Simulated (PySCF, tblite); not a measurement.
# CH₂B₂BrF₃: geometry, infrared bands, NMR shifts and spin-spin couplings

Wanted: the infrared bands, NMR shifts and spin-spin couplings of CH₂B₂BrF₃ (`FB(F)CB(F)Br`), by calculation.

Computed with tblite 0.8.0 and PySCF 2.14.0, with density-fitted response routines of our own, on a single molecule in the gas phase. Atoms are numbered from 0 throughout.

**1. The molecule as given**

9 atoms, charge 0, multiplicity 1; geometry from: force field or distance geometry start.

Bonds of the start (Å): F0–B1 1.44, B1–F2 1.47, B1–C3 1.59, C3–B4 1.57, B4–F5 1.45, B4–Br6 2.00, C3–H7 1.12, C3–H8 1.10.

**2. Relaxing the molecule with GFN2-xTB**

What the job is given:

```
{"job": {"kind": "relax", "xc": "GFN2-xTB", "basis": "xTB"}, "charge": 0, "multiplicity": 1}
F      0.757900     2.011100    -0.007600
B      1.155100     0.626500     0.087700
F      2.590400     0.386800    -0.112500
C      0.201300    -0.409200    -0.643000
B     -1.269000    -0.411000    -0.098000
F     -1.913900    -1.694000     0.110000
Br    -2.464200     1.110100    -0.586200
H      0.648500    -1.417600    -0.422900
H      0.307600    -0.196800    -1.721600
```

On the command line:

```
OMP_NUM_THREADS=1 python probes_run.py task.json out
```

The driver reads the jobs from task.json and runs them one after another.

Log:

```text
step      E/eV     max force
  0    -653.81585    4.685
  1    -654.75505    2.708
  2    -655.09169    3.416
  3    -655.30640    1.045
  4    -655.37483    0.465
  5    -655.40437    0.370
  6    -655.41397    0.423
  7    -655.43016    0.408
  8    -655.43847    0.327
  9    -655.44586    0.233
 10    -655.45141    0.236
 11    -655.45781    0.243
 12    -655.46331    0.253
 13    -655.46775    0.193
 14    -655.47090    0.143
 15    -655.47376    0.142
 16    -655.47689    0.150
 17    -655.47940    0.159
 18    -655.48098    0.136
 19    -655.48219    0.093
 20    -655.48338    0.120
 21    -655.48468    0.137
 22    -655.48611    0.117
 23    -655.48765    0.128
 24    -655.48961    0.144
 25    -655.49220    0.185
 26    -655.49470    0.193
 27    -655.49661    0.166
 28    -655.49814    0.124
 29    -655.49940    0.127
 30    -655.50115    0.152
 31    -655.50358    0.182
 32    -655.50594    0.212
 33    -655.50788    0.141
 34    -655.50938    0.169
 35    -655.51091    0.132
 36    -655.51230    0.126
 37    -655.51417    0.150
 38    -655.51576    0.122
 39    -655.51848    0.141
 40    -655.52090    0.147
 41    -655.52293    0.129
 42    -655.52464    0.201
 43    -655.52658    0.142
 44    -655.52900    0.162
 45    -655.53210    0.161
 46    -655.53490    0.145
 47    -655.53805    0.198
 48    -655.54077    0.244
 49    -655.54512    0.177
 50    -655.54812    0.117
 51    -655.54897    0.114
 52    -655.54963    0.108
 53    -655.55084    0.080
 54    -655.55211    0.094
 55    -655.55331    0.099
 56    -655.55401    0.072
 57    -655.55447    0.067
 58    -655.55474    0.067
 59    -655.55491    0.051
 60    -655.55503    0.034
 61    -655.55510    0.035
 62    -655.55520    0.045
 63    -655.55533    0.033
 64    -655.55541    0.026
 65    -655.55552    0.031
 66    -655.55567    0.048
 67    -655.55585    0.064
 68    -655.55606    0.069
 69    -655.55630    0.059
 70    -655.55666    0.046
 71    -655.55704    0.063
 72    -655.55727    0.089
 73    -655.55755    0.040
 74    -655.55763    0.044
 75    -655.55778    0.033
 76    -655.55800    0.060
 77    -655.55829    0.083
 78    -655.55941    0.103
 79    -655.55896    0.234
 80    -655.56114    0.122
 81    -655.56202    0.132
 82    -655.56315    0.220
 83    -655.56434    0.063
 84    -655.56481    0.081
 85    -655.56515    0.100
 86    -655.56532    0.082
 87    -655.56560    0.060
 88    -655.56602    0.060
 89    -655.56612    0.026
 90    -655.56617    0.039
 91    -655.56620    0.026
 92    -655.56622    0.019
 93    -655.56627    0.016
 94    -655.56630    0.011
 95    -655.56635    0.014
 96    -655.56639    0.013
 97    -655.56641    0.006
```

Relaxation path: (not every step is listed)

```tsv
step	energy from step 0 (eV)	largest force (eV/Å)
0	0.0000	4.6846
1	-0.9392	2.7083
2	-1.2758	3.4159
3	-1.4906	1.0455
4	-1.5590	0.4652
5	-1.5885	0.3705
6	-1.5981	0.4235
7	-1.6143	0.4078
8	-1.6226	0.3273
16	-1.6610	0.1500
24	-1.6738	0.1443
32	-1.6901	0.2116
40	-1.7051	0.1467
48	-1.7249	0.2436
56	-1.7382	0.0718
64	-1.7396	0.0258
72	-1.7414	0.0888
80	-1.7453	0.1220
88	-1.7502	0.0602
92	-1.7504	0.0193
93	-1.7504	0.0157
94	-1.7505	0.0110
95	-1.7505	0.0144
96	-1.7505	0.0128
97	-1.7506	0.0059
```

Distances of close pairs at the start and the end, largest changes first:

```tsv
bond	before (Å)	after (Å)	change (Å)
B1–F2	1.469	1.313	-0.156
B4–F5	1.451	1.314	-0.137
F0–B1	1.444	1.314	-0.130
B4–Br6	1.995	1.869	-0.126
C3–H7	1.125	1.091	-0.034
C3–B4	1.568	1.583	+0.015
C3–H8	1.104	1.090	-0.014
B1–C3	1.586	1.583	-0.003
```

The next job starts from the end point, and lists it.

**3. Vibrational analysis with GFN2-xTB**

What the job is given:

```
{"job": {"kind": "ir", "xc": "GFN2-xTB", "basis": "xTB"}, "charge": 0, "multiplicity": 1}
F      1.213800     1.904734    -0.225261
B      1.169210     0.600645    -0.070547
F      1.957600     0.134352     0.870689
C      0.204642    -0.325641    -0.918498
B     -1.211037    -0.425823    -0.217538
F     -1.395799    -1.260290     0.780940
Br    -2.682540     0.614420    -0.712630
H      0.648045    -1.321084    -0.976929
H      0.109641     0.084681    -1.924276
```

Log:

```text
mode    cm-1     km/mol
  1      22.8      0.65
  2      31.1      1.26
  3      90.4      2.59
  4     207.5      2.37
  5     298.9     15.86
  6     322.7      9.54
  7     394.7     62.04
  8     428.3      9.75
  9     502.5     30.57
 10     610.6     64.37
 11     759.5     22.35
 12     822.5      3.67
 13     956.4    144.71
 14    1045.0    100.69
 15    1128.8    350.16
 16    1238.0    457.61
 17    1269.6    301.10
 18    1309.0    458.94
 19    1435.3     14.41
 20    2988.0      1.35
 21    2998.4     17.19
```

Hardware: 1 thread of Arm Neoverse N1, shared host.

The strongest bands and the atoms that carry them (share of the mass-weighted mode):

```tsv
cm⁻¹	km/mol	atoms
395	62.0	B4 55 %, F2 12 %, F0 11 %
611	64.4	B4 31 %, B1 29 %, C3 21 %
956	144.7	B4 41 %, H8 25 %, C3 18 %
1045	100.7	H7 54 %, B4 24 %, H8 15 %
1129	350.2	H8 43 %, C3 27 %, H7 25 %
1238	457.6	B1 51 %, B4 18 %
1270	301.1	B4 50 %, B1 19 %, F5 18 %
1309	458.9	B1 71 %, F2 13 %, F0 11 %
```

**4. Shielding tensors: PBE0/pcSseg-1**

Same as in step 3 but for these lines:

```diff
@@ -1,2 +1,2 @@
-{"job": {"kind": "ir", "xc": "GFN2-xTB", "basis": "xTB"}, "charge": 0, "multiplicity": 1}
+{"job": {"kind": "nmr", "xc": "PBE0", "basis": "pcSseg-1"}, "charge": 0, "multiplicity": 1}
 F      1.213800     1.904734    -0.225261
```

With the program's defaults for keys left out, this is: GIAO PBE0/pcSseg-1 NMR shielding, non-relativistic, gas phase.

Log:

```text
coarse grid: 43720 points
cycle   1  E = -2961.8303232724  dE = -3.534e-01  |g| = 1.014e+00  |ddm| = 2.816e+00
cycle   2  E = -2961.7524520514  dE =  7.787e-02  |g| = 1.142e+00  |ddm| = 9.480e-01
cycle   3  E = -2961.9285122829  dE = -1.761e-01  |g| = 2.085e-01  |ddm| = 6.436e-01
cycle   4  E = -2961.9340888696  dE = -5.577e-03  |g| = 5.649e-02  |ddm| = 1.259e-01
cycle   5  E = -2961.9346234566  dE = -5.346e-04  |g| = 1.171e-02  |ddm| = 3.821e-02
cycle   6  E = -2961.9346428739  dE = -1.942e-05  |g| = 2.749e-03  |ddm| = 6.850e-03
cycle   7  E = -2961.9346440219  dE = -1.148e-06  |g| = 7.872e-04  |ddm| = 2.160e-03
final grid: 92256 points
cycle   8  E = -2961.9346291777  dE =  4.582e-08  |g| = 1.012e-03  |ddm| = 1.185e-03
cycle   9  E = -2961.9346290391  dE =  1.386e-07  |g| = 1.370e-03  |ddm| = 1.432e-03
cycle  10  E = -2961.9346293776  dE = -3.386e-07  |g| = 9.315e-05  |ddm| = 7.830e-04
cycle  11  E = -2961.9346293792  dE = -1.582e-09  |g| = 1.013e-05  |ddm| = 5.918e-05
cycle  12  E = -2961.9346293792  dE = -2.001e-11  |g| = 3.207e-06  |ddm| = 7.402e-06
converged SCF energy = -2961.9346293792

GIAO shielding tensors (ppm)
atom      isotropic    diamagn.    paramagn.     s11        s22        s33       span
  0 F      231.684     467.571    -235.887     49.070    287.135    358.846    309.775
  1 B       73.760     192.944    -119.184     52.200     80.139     88.942     36.742
  2 F      231.547     468.183    -236.636     50.814    288.829    354.997    304.184
  3 C      168.602     260.011     -91.408    139.613    175.499    190.695     51.083
  4 B       50.537     190.071    -139.534      5.682     69.337     76.593     70.911
  5 F      163.786     467.718    -303.932     -2.932     99.137    395.154    398.086
  6 Br    2250.081    3124.398    -874.316   1662.217   2406.776   2681.251   1019.034
  7 H       30.270      31.105      -0.835     26.753     27.823     36.235      9.482
  8 H       30.019      30.748      -0.728     26.304     29.932     33.820      7.516
```

It took 39 s on 1 thread of Arm Neoverse N1, shared host; peak memory 0.69 GiB.

Shifts follow as δ = σ(reference) − σ, with reference shieldings (ppm) from runs at the same level and on the same kind of geometry: 1H TMS 31.72, 13C TMS 186.9, 19F CFCl3 170.9, 11B BF3·OEt2 100.1, 79Br HBr 2622. The references are single molecules in the gas phase, so shifts against H2O, NH3, PH3, H3PO4 or CFCl3 are not on the usual liquid scales and can be off by tens of ppm. Atoms listed in one row are averaged.

```tsv
atoms	environment	σ (ppm)	δ (ppm)	δ scaled to CDCl3
C3	sp3 CH2 bonded to 2 B	168.6	18.3	16.0
H7, H8	hydrogen on an sp3 CH2 bonded to 2 B	30.14	1.57	1.59
F5	fluorine bonded to B	163.8	7.2	–
F0, F2	fluorine bonded to B	231.6	-60.7	–
B4	boron bonded to C, Br, F	50.5	49.5	–
B1	boron bonded to C, 2 F	73.8	26.3	–
Br6	bromine bonded to B	2250	372	–
```

The scaled column applies a straight-line fit of computed shieldings to shifts measured in CDCl3, with any fitted terms for Cl, Br or S neighbours, and one for carbons that bear F (root-mean-square error 0.16 ppm for H, 1.9 ppm for C).

The run also stored atomic charges by several schemes (e):

```tsv
atoms	Mulliken	IAO	Hirshfeld	ESP fit
F0, F2	-0.28	-0.31	-0.14	-0.30
B1	0.75	0.75	0.32	0.79
C3	-0.67	-0.63	-0.23	-0.62
B4	0.59	0.40	0.23	0.44
F5	-0.25	-0.29	-0.12	-0.22
Br6	-0.20	0.00	-0.04	-0.11
```

Mayer bond orders: F0–B1 1.13, B1–F2 1.13, B1–C3 0.96, C3–B4 0.99, B4–F5 1.16, B4–Br6 1.13.

Orbitals, density, ELF and potential are computed afterwards from the orbital file.

Frontier orbitals at PBE0/pcSseg-1, with the share of their density that lies nearest to each atom:

```tsv
orbital	energy (eV)	lies on
HOMO	-8.85	Br6 86 %
LUMO	-1.26	B4 46 %; B1 16 %; Br6 12 %
```

ELF in a plane through or near 4 of the atoms.

Values, 10 rows by 14 columns:
```
0.00 0.00 0.00 0.00 0.00 0.00 0.00 0.00 0.00 0.00 0.00 0.00 0.00 0.00
0.00 0.00 0.00 0.00 0.01 0.02 0.00 0.00 0.08 0.35 0.34 0.15 0.02 0.00
0.00 0.00 0.00 0.09 0.41 0.52 0.12 0.00 0.52 0.81 0.82 0.65 0.22 0.01
0.00 0.00 0.01 0.47 0.84 0.81 0.23 0.01 0.43 0.61 0.71 0.53 0.67 0.14
0.00 0.00 0.00 0.03 0.37 0.37 0.29 0.22 0.47 0.84 0.25 0.83 0.73 0.16
0.00 0.00 0.06 0.45 0.74 0.17 0.59 0.54 0.07 0.24 0.32 0.49 0.45 0.01
0.00 0.00 0.09 0.70 0.72 0.56 0.04 0.07 0.69 0.75 0.50 0.01 0.00 0.00
0.00 0.00 0.00 0.15 0.44 0.21 0.00 0.07 0.72 0.83 0.51 0.04 0.00 0.00
0.00 0.00 0.00 0.00 0.01 0.00 0.00 0.00 0.17 0.20 0.06 0.00 0.00 0.00
0.00 0.00 0.00 0.00 0.00 0.00 0.00 0.00 0.00 0.00 0.00 0.00 0.00 0.00
```
The map spans 10.1 Å across and 8.0 Å up, centred on the molecule. Atoms in the plane (x, y in Å): F0 (-1.7, 1.4), F2 (-2.0, -0.8), F5 (1.6, -1.3), Br6 (2.4, 1.2).

On the surface of density 0.002 e/bohr³ the electrostatic potential runs from -0.62 V near F0 to 2.20 V near B1.

**5. Spin-spin couplings: B3LYP/pcSseg-1+pcJ-1**

Same as in step 4 but for these lines:

```diff
@@ -1,2 +1,2 @@
-{"job": {"kind": "nmr", "xc": "PBE0", "basis": "pcSseg-1"}, "charge": 0, "multiplicity": 1}
+{"job": {"kind": "j", "xc": "B3LYP", "basis": "pcJ-1"}, "charge": 0, "multiplicity": 1}
 F      1.213800     1.904734    -0.225261
```

Method: B3LYP/pcJ-1 Br:pcSseg-1 indirect spin-spin coupling, non-relativistic, gas phase.

Log:

```text
coarse grid: 43720 points
cycle   1  E = -2962.5887098995  dE = -3.910e-01  |g| = 1.095e+00  |ddm| = 2.787e+00
cycle   2  E = -2962.4607576177  dE =  1.280e-01  |g| = 1.350e+00  |ddm| = 1.079e+00
cycle   3  E = -2962.7022344040  dE = -2.415e-01  |g| = 2.427e-01  |ddm| = 7.530e-01
cycle   4  E = -2962.7092838079  dE = -7.049e-03  |g| = 7.458e-02  |ddm| = 1.498e-01
cycle   5  E = -2962.7102297767  dE = -9.460e-04  |g| = 1.552e-02  |ddm| = 4.884e-02
cycle   6  E = -2962.7102615915  dE = -3.181e-05  |g| = 3.839e-03  |ddm| = 8.799e-03
cycle   7  E = -2962.7102638585  dE = -2.267e-06  |g| = 9.589e-04  |ddm| = 2.689e-03
final grid: 92256 points
cycle   8  E = -2962.7102412592  dE =  1.069e-07  |g| = 1.290e-03  |ddm| = 1.395e-03
cycle   9  E = -2962.7102409458  dE =  3.134e-07  |g| = 1.889e-03  |ddm| = 1.810e-03
cycle  10  E = -2962.7102415709  dE = -6.251e-07  |g| = 1.346e-04  |ddm| = 1.037e-03
cycle  11  E = -2962.7102415738  dE = -2.911e-09  |g| = 1.625e-05  |ddm| = 8.051e-05
cycle  12  E = -2962.7102415739  dE = -3.638e-11  |g| = 4.099e-06  |ddm| = 1.027e-05
converged SCF energy = -2962.7102415739

Indirect spin-spin couplings (Hz)
  i      j    bonds     total        FC       PSO       DSO        SD
  0 F    1 B    1   -130.840   -79.044   -53.283     1.043     0.445
  0 F    2 F    2   -211.668    52.388  -268.044    -0.884     4.872
  0 F    3 C    2     25.758    33.032    -7.762     0.006     0.482
  0 F    4 B    3      3.074     0.761     1.236     0.215     0.861
  0 F    5 F    4     10.980     1.616     5.323    -0.540     4.581
  0 F    7 H    3     14.849    16.018     0.381    -1.499    -0.051
  0 F    8 H    3      0.273     1.821    -1.567     0.266    -0.248
  1 B    2 F    1   -131.409   -79.503   -53.373     1.026     0.440
  1 B    3 C    1     70.198    71.425    -1.844     0.410     0.207
  1 B    4 B    2     -1.143    -1.612     0.084     0.278     0.107
  1 B    5 F    3      3.230     0.921     1.187     0.204     0.917
  1 B    7 H    2    -10.854   -10.780    -0.454     0.308     0.072
  1 B    8 H    2     -9.809    -9.801    -0.409     0.325     0.076
  2 F    3 C    2     24.519    31.686    -7.648    -0.010     0.491
  2 F    4 B    3      3.298     1.202     1.175     0.153     0.768
  2 F    5 F    4      3.402    -0.081     1.704     0.192     1.587
  2 F    7 H    3      1.608     3.478    -1.782     0.231    -0.319
  2 F    8 H    3     15.156    16.098     0.538    -1.427    -0.053
  3 C    4 B    1     64.870    66.376    -2.120     0.443     0.171
  3 C    5 F    2     19.719    28.532    -9.146     0.072     0.262
  3 C    7 H    1    127.713   124.933     1.575     0.951     0.254
  3 C    8 H    1    132.775   130.060     1.475     0.982     0.259
  4 B    5 F    1   -172.078  -109.942   -62.062     1.231    -1.304
  4 B    7 H    2     -8.171    -8.313    -0.313     0.382     0.074
  4 B    8 H    2     -9.230    -9.304    -0.448     0.445     0.078
  5 F    7 H    3      4.924     6.620    -1.886     0.363    -0.173
  5 F    8 H    3     21.983    24.211    -0.713    -1.382    -0.133
  7 H    8 H    2     -9.050    -9.788     2.449    -1.846     0.135
```

Run time: 2 min. Hardware: 1 thread of Arm Neoverse N1, shared host; peak memory 0.94 GiB.

A choice of the couplings up to four bonds, sorted by the number of bonds, with means over like pairs; isotopes 11B, 13C, 19F, 1H:

```tsv
pair	bonds	J (Hz)	Fermi contact (Hz)	dihedral (°)
B4–F5	1	-172.1	-109.9	–
F0–B1	1	-131.1	-79.3	–
C3–H7	1	130.2	127.5	–
B1–C3	1	70.2	71.4	–
C3–B4	1	64.9	66.4	–
F0–F2	2	-211.7	52.4	–
F0–C3	2	25.1	32.4	–
C3–F5	2	19.7	28.5	–
B1–H7	2	-10.3	-10.3	–
H7–H8	2	-9.1	-9.8	–
B4–H7	2	-8.7	-8.8	–
B1–B4	2	-1.1	-1.6	–
F5–H7	3	13.5	15.4	–
F0–H7	3	8.0	9.4	–
B1–F5	3	3.2	0.9	-81
F0–B4	3	3.2	1.0	-87
F0–F5	4	7.2	0.8	–
```

The response was solved for the nuclei of B, C, F, H alone, so couplings that need other nuclei can be missing.

Quadrupole couplings from the field gradients of the same density:

```tsv
atom	isotope	eQq/h (MHz)	η
Br6	79Br	305.0	0.61
B4	11B	3.214	0.60
B1	11B	3.173	0.61
```

Shifts (PBE0/pcSseg-1, scaled to CDCl3) and these couplings together give the proton spectrum at 500 MHz below. H–H couplings in it are scaled by factors fitted to measured ones, so they differ from the table. Couplings to quadrupolar nuclei are left out.

1H NMR δ 1.59 (m, 2H).

**6. Outcome**

| quantity | value |
| --- | --- |
| strongest single infrared mode (GFN2-xTB) | 1309 cm⁻¹, 459 km/mol |
| zero-point energy (GFN2-xTB) | 27.0 kcal/mol |
| 13C shifts against TMS (PBE0/pcSseg-1) | 18.3 ppm |
| 1H shifts against TMS (PBE0/pcSseg-1, means over atoms taken as alike) | 1.57 ppm |
| 19F shifts against CFCl3 (PBE0/pcSseg-1, means over atoms taken as alike) | 7.2, -60.7 ppm |
| 11B shifts against BF3·OEt2 (PBE0/pcSseg-1) | 49.5, 26.3 ppm |
| 79Br shifts against HBr (PBE0/pcSseg-1) | 372 ppm |
| surface potential, least and greatest | -0.62 V and 2.20 V |
| largest coupling of the table (B3LYP/pcSseg-1+pcJ-1) | 2J(F,F) F0–F2, -211.7 Hz |

What this shows: Over 97 steps the energy fell by 1.751 eV; of the close pairs, B1–F2 changed most, 1.469 to 1.313 Å. No mode is imaginary among the 21: a minimum at this level. The strongest single mode, at 1309 cm⁻¹, moves mainly B1. Unscaled tight-binding wavenumbers are off by several per cent, some by more. Its intensities can rank the bands wrongly. At PBE0/pcSseg-1: Shielding is most anisotropic at Br6 (span 1019 ppm, paramagnetic term -874 ppm). By nearest atom (PBE0/pcSseg-1), the HOMO sits on Br6 86 % and the LUMO on B4 46 %; B1 16 %. Of the pairs tabulated at B3LYP/pcSseg-1+pcJ-1, F0–F2 couples most strongly (-211.7 Hz; Fermi contact 52.4 Hz). Couplings across rotatable bonds belong to this one conformer; where others are populated, the observed values are averages. Density functionals describe couplings to fluorine poorly, F–F couplings above all, so those rows are rough. Spin-orbit coupling is left out, which matters for shieldings and couplings at and beside the heavy atoms.
